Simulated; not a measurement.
# In3O2: a trial structure relaxed

Aim: relax In3O2 from this start, anti-corundum type (R-3c, No. 167), and see where it ends.

Computed with an electronic-structure code (DFT PBE, scalar-relativistic, plane waves, PAW, unless a step's input says otherwise).

2 further runs of the same task are left out: 2 set aside as unsound or not needed.

### Step 1. The starting structure

It takes space group R-3c (No. 167, trigonal). Conventional cell: a = 6.098 Å, b = 6.098 Å, c = 16.648 Å, α = 90.00°, β = 90.00°, γ = 120.00°. In (site symmetry 2) is surrounded by 4 O at 2.38 to 2.53 Å. Around O (site symmetry 3) lie 6 In at 2.38 to 2.53 Å.

As a file:

```
In O
1.0
     3.04876    1.76020    5.54920
    -3.04876    1.76020    5.54920
     0.00000   -3.52041    5.54920
In O
6 4
Direct
  0.05625 0.44375 0.75000
  0.75000 0.05625 0.44375
  0.44375 0.75000 0.05625
  0.94375 0.55625 0.25000
  0.25000 0.94375 0.55625
  0.55625 0.25000 0.94375
  0.85218 0.85218 0.85218
  0.64782 0.64782 0.64782
  0.14782 0.14782 0.14782
  0.35218 0.35218 0.35218
```

This is candidate A: anti-corundum type (R-3c, No. 167).

### Step 2. Probe: one point at the start (candidate A)

File input.yaml:

```yaml
crystal:
  lattice:
    - [3.0487604643, 1.7602026747, 5.5492018793]
    - [-3.0487604643, 1.7602026747, 5.5492018793]
    - [0.0, -3.5204053496, 5.5492018793]
  atoms:
    - { symbol: In, position: [0.05625, 0.44375, 0.75] }
    - { symbol: In, position: [0.75, 0.05625, 0.44375] }
    - { symbol: In, position: [0.44375, 0.75, 0.05625] }
    - { symbol: In, position: [0.94375, 0.55625, 0.25] }
    - { symbol: In, position: [0.25, 0.94375, 0.55625] }
    - { symbol: In, position: [0.55625, 0.25, 0.94375] }
    - { symbol: O, position: [0.85218, 0.85218, 0.85218] }
    - { symbol: O, position: [0.64782, 0.64782, 0.64782] }
    - { symbol: O, position: [0.14782, 0.14782, 0.14782] }
    - { symbol: O, position: [0.35218, 0.35218, 0.35218] }
basis:
  ecutwfc: 420
kpoints:
  mp_grid: { grid: [6, 6, 6] }
hamiltonian:
  xc: pbe
scf:
  occupations: { method: gaussian, width: 0.1 }
  lower_state_search: "off"
output:
  forces: true
  stress: true
  eigenvalues: true
```

Started as:

```
dft run input.yaml --threads 1 --pin off --max-ram 2560MiB --backend cpu --events-out ev --progress --plain --runs-dir out
```

Log (excerpt; [...] marks lines left out):

```text
Warning: RAYON_NUM_THREADS=1 ignored (pool sized by the plan → 1); use --threads N
[...]
Pseudopotentials: kind: paw
Pseudopotential: In, paw, valence charge 13, recommended cutoff 420 eV (normal), In.paw
Pseudopotential: O, paw, valence charge 6, recommended cutoff 420 eV (normal), O.paw
Functional definition: PBE
[...]
Crystal: 10 atoms, lattice volume = 178.677 Å³
Basis set: ecut = 420 eV, 3457 PW (Γ), exchange–correlation on 90×90×90 points (8 copies of the dense FFT grid, shifted against one another)
Bands: 62, of which v1, the nominal top of the filled ones, is band 51 counted from 1 (50 counted from 0)
Symmetry: 12 space group operations
Space group: R-3c (ITA 167), of the structure as read, at distance tolerance 5.6e-5 Å
[...]
Entropy (-TS):   -0.023831 eV (-2.383 meV/atom)
Fermi energy:    10.524921 eV
[...]
--- Forces (eV/Å), atoms counted from 1 ---
  atom   1  In     0.47214815     0.00000000     0.00000000
  atom   2  In    -0.23607408     0.40889229     0.00000000
  atom   3  In    -0.23607408    -0.40889229    -0.00000000
  atom   4  In    -0.47214815     0.00000000     0.00000000
  atom   5  In     0.23607408    -0.40889229    -0.00000000
  atom   6  In     0.23607408     0.40889229     0.00000000
  atom   7  O     -0.00000000     0.00000000    -0.02208738
  atom   8  O     -0.00000000    -0.00000000     0.02208738
[...]
--- Stress (GPa, compression-positive) ---
        5.016237       0.000000       0.000000
        0.000000       5.016237       0.000000
        0.000000       0.000000       4.935746
  P = ⅓ Tr σ = 4.9894 GPa (49.894 kbar)
--- Band table (eV; the first three rows and the last of 32) ---
[...]
```

It took 19 s on 1 thread of Intel Xeon Platinum 8375C at 2.90GHz (Ice Lake), shared host; peak memory 0.64 GiB.

The probe gives pressure 5.0 GPa, largest force 0.47 eV/Å, gap on this mesh none (metal). With stress or forces this large, a rough relaxation on a coarse mesh goes ahead of the careful one.

### Step 3. Coarse relaxation (candidate A)

input.yaml: that of step 2 with these lines changed.

```diff
@@ -19,3 +19,3 @@
 kpoints:
-  mp_grid: { grid: [6, 6, 6] }
+  mp_grid: { grid: [3, 3, 3] }
 hamiltonian:
@@ -29 +29,6 @@
   eigenvalues: true
+relax:
+  adjacent_minimum: "off"
+  f_tol: 0.04
+  max_steps: 70
+  cell: { stress_tol: 0.4 }
```

Started as:

```
dft run input.yaml --threads 1 --pin off --max-ram 2560MiB --backend cpu --events-out ev --progress --plain --runs-dir out
```

Log:

```text
Warning: RAYON_NUM_THREADS=1 ignored (pool sized by the plan → 1); use --threads N
Engine: dft, x86_64-unknown-linux-gnu
[... 4 set-up lines as earlier in the session ...]
  parameter kappa = 0.804
  parameter beta = 0.06672455060314922
  exchange = pbe_x(kappa = kappa, mu = beta*pi^2/3)
  correlation = pbe_c(beta = beta)
Crystal: 10 atoms, lattice volume = 178.677 Å³
Basis set: ecut = 420 eV, 3457 PW (Γ), exchange–correlation on 90×90×90 points (8 copies of the dense FFT grid, shifted against one another)
Bands: 62, of which v1, the nominal top of the filled ones, is band 51 counted from 1 (50 counted from 0)
[... 2 set-up lines as earlier in the session ...]
k-points: 6 of 27
Non-local potential: In, projectors of the file, l = 0: 2, l = 1: 2, l = 2: 2, l = 3: 2
Non-local potential: O, projectors of the file, l = 0: 2, l = 1: 2, l = 2: 1
PAW form: soft (Blöchl's): semilocal exchange-correlation on the pseudo side does not see the compensation charge
PAW one-centre angular grid: In, 590 points (default); XC on 64 Gauss nodes
PAW one-centre angular grid: O, 110 points (default); XC on 64 Gauss nodes
Initial density: superposition of atomic densities (neutral atoms: chi_scale 0, normalization atom), corrected by the library's trained network
Initial wavefunctions: pseudopotential atomic-orbital guess
Functional: x = pbe(κ = 0.804, μ = 0.2195149727645171), c = pbe(β = 0.06672455060314922)
SCF iter   1: F=—  HF=-35851.283472 eV  |F-HF|=—  |Δ(HF+E_count)|=         —  Δρ=8.15e-3  dr2=1.27e-1  ethr=1.77e-3  ⟨swp⟩=6.0  Hψ=1355  notcnv=0  defer=2
preconditioner: auto → Resta (q_TF=auto, 2.485 Å⁻¹)  ε∞=4.8  [insulator: Δε(μ)=0.163 eV  Ē_g=14.367 eV  σ=0.100 eV  W_gap=0.56  n_scr=52 (ndim 8)  ℏωp=28.1 eV  f_vac=0.000  D(μ)=4.01/eV (n_scr^D=20)  ε∞_Penn≈4.8]
SCF iter   2: F=—  HF=-35851.264225 eV  |F-HF|=—  |Δ(HF+E_count)|=   1.92e-2  Δρ=3.38e-3  dr2=2.48e-2  ethr=1.24e-4  ⟨swp⟩=1.0  Hψ=432  notcnv=0  defer=2
SCF iter   3: F=—  HF=-35851.259706 eV  |F-HF|=—  |Δ(HF+E_count)|=   4.52e-3  Δρ=5.63e-4  dr2=4.96e-4  ethr=2.43e-5  ⟨swp⟩=2.0  Hψ=430  notcnv=0  defer=2
SCF iter   4: F=—  HF=-35851.259619 eV  |F-HF|=—  |Δ(HF+E_count)|=   8.72e-5  Δρ=1.09e-4  dr2=1.98e-5  ethr=4.86e-7  ⟨swp⟩=2.0  Hψ=455  notcnv=0  defer=2
SCF iter   5: F=—  HF=-35851.259645 eV  |F-HF|=—  |Δ(HF+E_count)|=   2.62e-5  Δρ=2.74e-5  dr2=1.12e-6  ethr=1.94e-8  ⟨swp⟩=2.7  Hψ=709  notcnv=0  defer=2
SCF iter   6: F=—  HF=-35851.259645 eV  |F-HF|=—  |Δ(HF+E_count)|=   3.08e-8  Δρ=7.90e-6  dr2=1.26e-7  ethr=9.80e-11  ⟨swp⟩=9.3  Hψ=1508  notcnv=0
SCF iter   7: F=-35851.259645 eV  HF=-35851.259645 eV  |F-HF|=3.83e-9  |Δ(HF+E_count)|=   1.45e-8  Δρ=2.39e-6  dr2=7.60e-9  ethr=9.80e-11  ⟨swp⟩=4.2  Hψ=1128  notcnv=0
SCF 1 converged in 7 iterations: F = -35851.259645 eV  dr2 = 7.60e-9
relax step   1: F+E_penalty+E_count = -35851.25964505 eV  Δ(F+E_penalty+E_count) = +0.000e0 eV  max|allowed force component| = 4.777e-1 eV/Å  Δτ_max = 0.0000 Å  P = +5.411 GPa  Ω = 178.677 Å³  (7 SCF iters, dr2 threshold 1.00e-7 eV, accepted)
[... from here on, the SCF cycles and remarks between the steps are left out ...]
relax step   2: F+E_penalty+E_count = -35851.48032950 eV  Δ(F+E_penalty+E_count) = -2.207e-1 eV  max|allowed force component| = 2.410e-1 eV/Å  Δτ_max = 0.1948 Å  P = -3.663 GPa  Ω = 198.297 Å³  energy of the carried Pulay correction = -3.473e-2 eV  (6 SCF iters, dr2 threshold 1.00e-6 eV, accepted)
relax step   3: F+E_penalty+E_count = -35851.68204495 eV  Δ(F+E_penalty+E_count) = -2.017e-1 eV  max|allowed force component| = 2.988e-1 eV/Å  Δτ_max = 0.0210 Å  P = -0.958 GPa  Ω = 188.414 Å³  energy of the carried Pulay correction = -1.770e-2 eV  (6 SCF iters, dr2 threshold 1.00e-6 eV, accepted)
relax step   4: F+E_penalty+E_count = -35851.77130928 eV  Δ(F+E_penalty+E_count) = -8.926e-2 eV  max|allowed force component| = 2.691e-1 eV/Å  Δτ_max = 0.0823 Å  P = +1.242 GPa  Ω = 180.710 Å³  energy of the carried Pulay correction = -3.775e-3 eV  (6 SCF iters, dr2 threshold 1.00e-6 eV, accepted)
relax step   5: F+E_penalty+E_count = -35851.86502282 eV  Δ(F+E_penalty+E_count) = -9.371e-2 eV  max|allowed force component| = 3.037e-1 eV/Å  Δτ_max = 0.0520 Å  P = +2.439 GPa  Ω = 178.448 Å³  energy of the carried Pulay correction = +4.272e-4 eV  (6 SCF iters, dr2 threshold 1.00e-6 eV, accepted)
relax step   6: F+E_penalty+E_count = -35852.22866670 eV  Δ(F+E_penalty+E_count) = -3.636e-1 eV  max|allowed force component| = 2.262e-1 eV/Å  Δτ_max = 0.1503 Å  P = +2.505 GPa  Ω = 179.133 Å³  energy of the carried Pulay correction = -8.507e-4 eV  (6 SCF iters, dr2 threshold 1.00e-6 eV, accepted)
relax step   7: F+E_penalty+E_count = -35852.57283883 eV  Δ(F+E_penalty+E_count) = -3.442e-1 eV  max|allowed force component| = 1.331e-1 eV/Å  Δτ_max = 0.0965 Å  P = +1.332 GPa  Ω = 180.647 Å³  energy of the carried Pulay correction = -3.658e-3 eV  (6 SCF iters, dr2 threshold 1.00e-6 eV, accepted)
relax step   8: F+E_penalty+E_count = -35852.75643180 eV  Δ(F+E_penalty+E_count) = -1.836e-1 eV  max|allowed force component| = 3.230e-1 eV/Å  Δτ_max = 0.0112 Å  P = -1.433 GPa  Ω = 183.416 Å³  energy of the carried Pulay correction = -8.732e-3 eV  (6 SCF iters, dr2 threshold 1.00e-6 eV, accepted)
relax step   9: F+E_penalty+E_count = -35852.67565196 eV  Δ(F+E_penalty+E_count) = +8.078e-2 eV  max|allowed force component| = 8.071e-1 eV/Å  Δτ_max = 0.1198 Å  P = +2.649 GPa  Ω = 176.967 Å³  energy of the carried Pulay correction = +3.208e-3 eV  (6 SCF iters, dr2 threshold 1.00e-6 eV, rejected (line search))
relax step  10: F+E_penalty+E_count = -35852.82644735 eV  Δ(F+E_penalty+E_count) = -7.002e-2 eV  max|allowed force component| = 2.859e-1 eV/Å  Δτ_max = 0.0540 Å  P = -1.236 GPa  Ω = 180.377 Å³  energy of the carried Pulay correction = -3.160e-3 eV  (7 SCF iters, accepted)
relax step  11: F+E_penalty+E_count = -35852.85617641 eV  Δ(F+E_penalty+E_count) = -2.973e-2 eV  max|allowed force component| = 1.778e-2 eV/Å  Δτ_max = 0.0249 Å  P = +0.051 GPa  Ω = 178.933 Å³  energy of the carried Pulay correction = -4.779e-4 eV  (6 SCF iters, dr2 threshold 1.00e-6 eV, accepted)
relax step  12: F+E_penalty+E_count = -35853.11467782 eV  Δ(F+E_penalty+E_count) = -2.585e-1 eV  max|allowed force component| = 4.640e-2 eV/Å  Δτ_max = 0.0000 Å  P = +1.682 GPa  Ω = 178.933 Å³  stress off target by 4.47e0 GPa  SCF on the basis re-selected at this cell (its energy is not comparable with the rows above)  (6 SCF iters)
relax step  13: F+E_penalty+E_count = -35853.20020812 eV  Δ(F+E_penalty+E_count) = -8.553e-2 eV  max|allowed force component| = 1.322e-2 eV/Å  Δτ_max = 0.0222 Å  P = +0.796 GPa  Ω = 182.059 Å³  energy of the carried Pulay correction = -7.872e-3 eV  (6 SCF iters, dr2 threshold 1.00e-6 eV, accepted)
relax step  14: F+E_penalty+E_count = -35853.21843448 eV  Δ(F+E_penalty+E_count) = -1.823e-2 eV  max|allowed force component| = 3.592e-2 eV/Å  Δτ_max = 0.0212 Å  P = -0.100 GPa  Ω = 185.965 Å³  energy of the carried Pulay correction = -1.875e-2 eV  (6 SCF iters, dr2 threshold 1.00e-6 eV, accepted)
relax step  15: F+E_penalty+E_count = -35853.24730119 eV  Δ(F+E_penalty+E_count) = -2.887e-2 eV  max|allowed force component| = 4.139e-2 eV/Å  Δτ_max = 0.0000 Å  P = -0.026 GPa  Ω = 185.965 Å³  stress off target by 1.39e-1 GPa  SCF on the basis re-selected at this cell (its energy is not comparable with the rows above)  (6 SCF iters)
relax step  16: F+E_penalty+E_count = -35853.24664201 eV  Δ(F+E_penalty+E_count) = +6.592e-4 eV  max|allowed force component| = 6.524e-2 eV/Å  Δτ_max = 0.0071 Å  P = +0.376 GPa  Ω = 185.965 Å³  (6 SCF iters, dr2 threshold 1.07e-7 eV, rejected (line search))
relax step  17: F+E_penalty+E_count = -35853.24784884 eV  Δ(F+E_penalty+E_count) = -5.477e-4 eV  max|allowed force component| = 8.001e-4 eV/Å  Δτ_max = 0.0028 Å  P = +0.139 GPa  Ω = 185.965 Å³  (6 SCF iters, accepted)
relax step  18: F+E_penalty+E_count = -35853.24784884 eV  Δ(F+E_penalty+E_count) = -1.892e-10 eV  max|allowed force component| = 7.927e-4 eV/Å  Δτ_max = 0.0000 Å  P = +0.139 GPa  Ω = 185.965 Å³  stress off target by 3.92e-1 GPa  SCF on the basis re-selected at this cell (its energy is not comparable with the rows above)  (7 SCF iters)
basis re-selected at this cell: Δ(F+E_penalty+E_count) = -1.892e-10 eV, ΔP = +0.000 GPa vs the last step (what re-selecting the basis moved, of the pressure what is left beyond the Pulay correction that the steps carried, after the strain that the cell walked since its last selection, with what the two solves' SCF thresholds leave and, on support functions, any second-order correction that the steps lacked; it is no measure of the basis error at this ecutwfc). This SCF's stress stands 3.92e-1 GPa from its target on what of the cell is left free (relax.cell.stress_tol is 4.00e-1 GPa) and its largest allowed force component is 7.93e-4 eV/Å (relax.f_tol is 4.00e-2 eV/Å): within both
SCF converged after 7 iterations
Free energy (F): -35853.247849 eV
Harris-Foulkes:  -35853.247849 eV  (|F-HF|=2.91e-11)
Internal energy: -35853.232741 eV  (E = F + TS)
E sigma→0 (E₀):  -35853.240295 eV
Entropy (-TS):   -0.015108 eV (-1.511 meV/atom)
Fermi energy:    9.322814 eV
--- Per-component energies (eV) ---
  E_band       = -160.767331
  E_kinetic    = 2144.875192
  E_local      = -8035.764283  (includes V_loc(G=0)·N_el)
  E_nonlocal   = 2397.450351
  E_hartree    = 3127.665088
  E_xc         = -1585.480239
  E_vxc        = -969.821188  (∫ρ·V_xc dr)
  E_paw        = -25555.321925  (= ΣΔE_a)
  E_vpaw       = -1952.847152  (= ΣTr[D̂ρ^β])
  E_aug_tail   = 0.009573  (compensation charges beyond the density's cutoff)
  E_ewald      = -8346.666497
  E_smearing   = -0.015108  (= −TS)
  E_closure    = 0.000000  (closes the sum)
  Σ components = -35853.247849   (vs F -35853.247849, Δ=0.00e0)
--- Forces (eV/Å), atoms counted from 1 ---
  atom   1  In     0.00079266    -0.00000000     0.00000000
  atom   2  In    -0.00039633     0.00068646     0.00000000
  atom   3  In    -0.00039633    -0.00068646    -0.00000000
  atom   4  In    -0.00079266     0.00000000    -0.00000000
  atom   5  In     0.00039633    -0.00068646    -0.00000000
  atom   6  In     0.00039633     0.00068646     0.00000000
  atom   7  O      0.00000000    -0.00000000     0.00062071
  atom   8  O      0.00000000     0.00000000    -0.00062071
  atom   9  O     -0.00000000     0.00000000    -0.00062071
  atom  10  O     -0.00000000    -0.00000000     0.00062071
  max |Σ_I F_I| component: 1.00e-17 eV/Å
--- Stress (GPa, compression-positive) ---
        0.011754       0.000000      -0.000000
        0.000000       0.011754      -0.000000
       -0.000000      -0.000000       0.392294
  P = ⅓ Tr σ = 0.1386 GPa (1.386 kbar)
--- Band table (eV; the first three rows and the last of 6) ---
  k-point 0: bands = ["-9.0129", "-8.7118", "-8.4409", "-8.3435", "-5.1017", "-5.0734", "-5.0345", "-5.0345", "-5.0321", "-5.0321", "-4.9568", "-4.9568", "-4.9566", "-4.9566", "-4.9455", "-4.9197", "-4.8675", "-4.8675", "-4.8580", "-4.8580", "-4.8425", "-4.8422", "-4.7643", "-4.7643", "-4.7398", "-4.7398", "-4.7299", "-4.7299", "-4.7149", "-4.7149", "-4.7094", "-4.5121", "-4.4975", "-4.1737", "2.1156", "3.0280", "4.1239", "4.1239", "5.1579", "5.1614", "5.1614", "5.6878", "5.6878", "6.2887", "6.2887", "6.4975", "6.9366", "7.6922", "8.3250", "9.1100", "9.1100", "9.8752", "9.8752", "11.0281", "11.7568", "11.8667", "11.8667", "12.9799", "12.9799", "14.3337", "14.3337", "15.2351"]
[... 3 lines left out ...]
--- Relaxed structure (15 steps of the walk, 13 accepted, 3 SCFs on fresh bases) ---
  F+E_penalty+E_count = -35853.24784884 eV   max|allowed force component| = 7.927e-4 eV/Å   (the final SCF, on the basis selected at the relaxed cell)
  cell:  # Å, volume = 185.9651 Å³
    - [2.7689705991003186, 1.5986659207266702, 7.001711060005774]
    - [-2.7689705991003186, 1.5986659207266702, 7.001711060005774]
    - [-2.5322010567098216e-34, -3.1973318415795156, 7.001711059976965]
  atoms:
    - { symbol: In, position: [0.08103213958757394, 0.41896786041242606, 0.7499999999999999] }
    - { symbol: In, position: [0.7500000000000002, 0.0810321395875741, 0.4189678604124262] }
    - { symbol: In, position: [0.41896786041242584, 0.7499999999999999, 0.08103213958757377] }
    - { symbol: In, position: [0.9189678604124261, 0.5810321395875739, 0.2499999999999999] }
    - { symbol: In, position: [0.2500000000000002, 0.9189678604124263, 0.5810321395875742] }
    - { symbol: In, position: [0.5810321395875737, 0.2499999999999999, 0.9189678604124258] }
    - { symbol: O, position: [0.8139168891797384, 0.8139168891797384, 0.8139168891797383] }
    - { symbol: O, position: [0.6860831108202617, 0.6860831108202617, 0.6860831108202617] }
    - { symbol: O, position: [0.1860831108202617, 0.1860831108202617, 0.1860831108202617] }
    - { symbol: O, position: [0.3139168891797383, 0.3139168891797383, 0.3139168891797383] }
```

Run time: 98 s. Hardware: 1 thread of Intel Xeon Platinum 8375C at 2.90GHz (Ice Lake), shared host; peak memory 0.56 GiB.

Relaxation path:

```
step  energy from step 1 (eV/cell)  largest force component (eV/Å)  pressure (GPa)  volume (Å³)
   1                        0.0000                          0.4777            5.41       178.68
   2                       -0.2207                          0.2410           -3.66       198.30
   3                       -0.4224                          0.2988           -0.96       188.41
   4                       -0.5117                          0.2691            1.24       180.71
   5                       -0.6054                          0.3037            2.44       178.45
   6                       -0.9690                          0.2262            2.51       179.13
   7                       -1.3132                          0.1331            1.33       180.65
   8                       -1.4968                          0.3230           -1.43       183.42
   9                       -1.4160                          0.8071            2.65       176.97
  10                       -1.5668                          0.2859           -1.24       180.38
  11                       -1.5965                          0.0178            0.05       178.93
  12                       -1.8550                          0.0464            1.68       178.93
  13                       -1.9406                          0.0132            0.80       182.06
  14                       -1.9588                          0.0359           -0.10       185.97
  15                       -1.9877                          0.0414           -0.03       185.97
  16                       -1.9870                          0.0652            0.38       185.97
  17                       -1.9882                          0.0008            0.14       185.97
  18                       -1.9882                          0.0008            0.14       185.97
```

Step 1 is the start. Steps 12, 15, 18 each repeat the geometry before them on a plane-wave basis chosen anew, so the energy can jump there without any move. Steps 9, 16 were tried and not accepted.

Lengths and angles in the start's conventional setting:

|  | before | after | change |
| --- | --- | --- | --- |
| a (Å) | 6.098 | 5.538 | -9.2 % |
| b (Å) | 6.098 | 5.538 | -9.2 % |
| c (Å) | 16.648 | 21.005 | +26.2 % |
| volume (Å³/atom) | 17.87 | 18.60 | +4.1 % |
| shortest distance (Å) | 2.376 | 2.272 | -4.4 % |
| space group (0.01 Å) | R-3c | R-3c | same |

Forces and stress were held to the start's 12 operations: a distortion of lower symmetry was not tested.

[end of part 1 of 3]
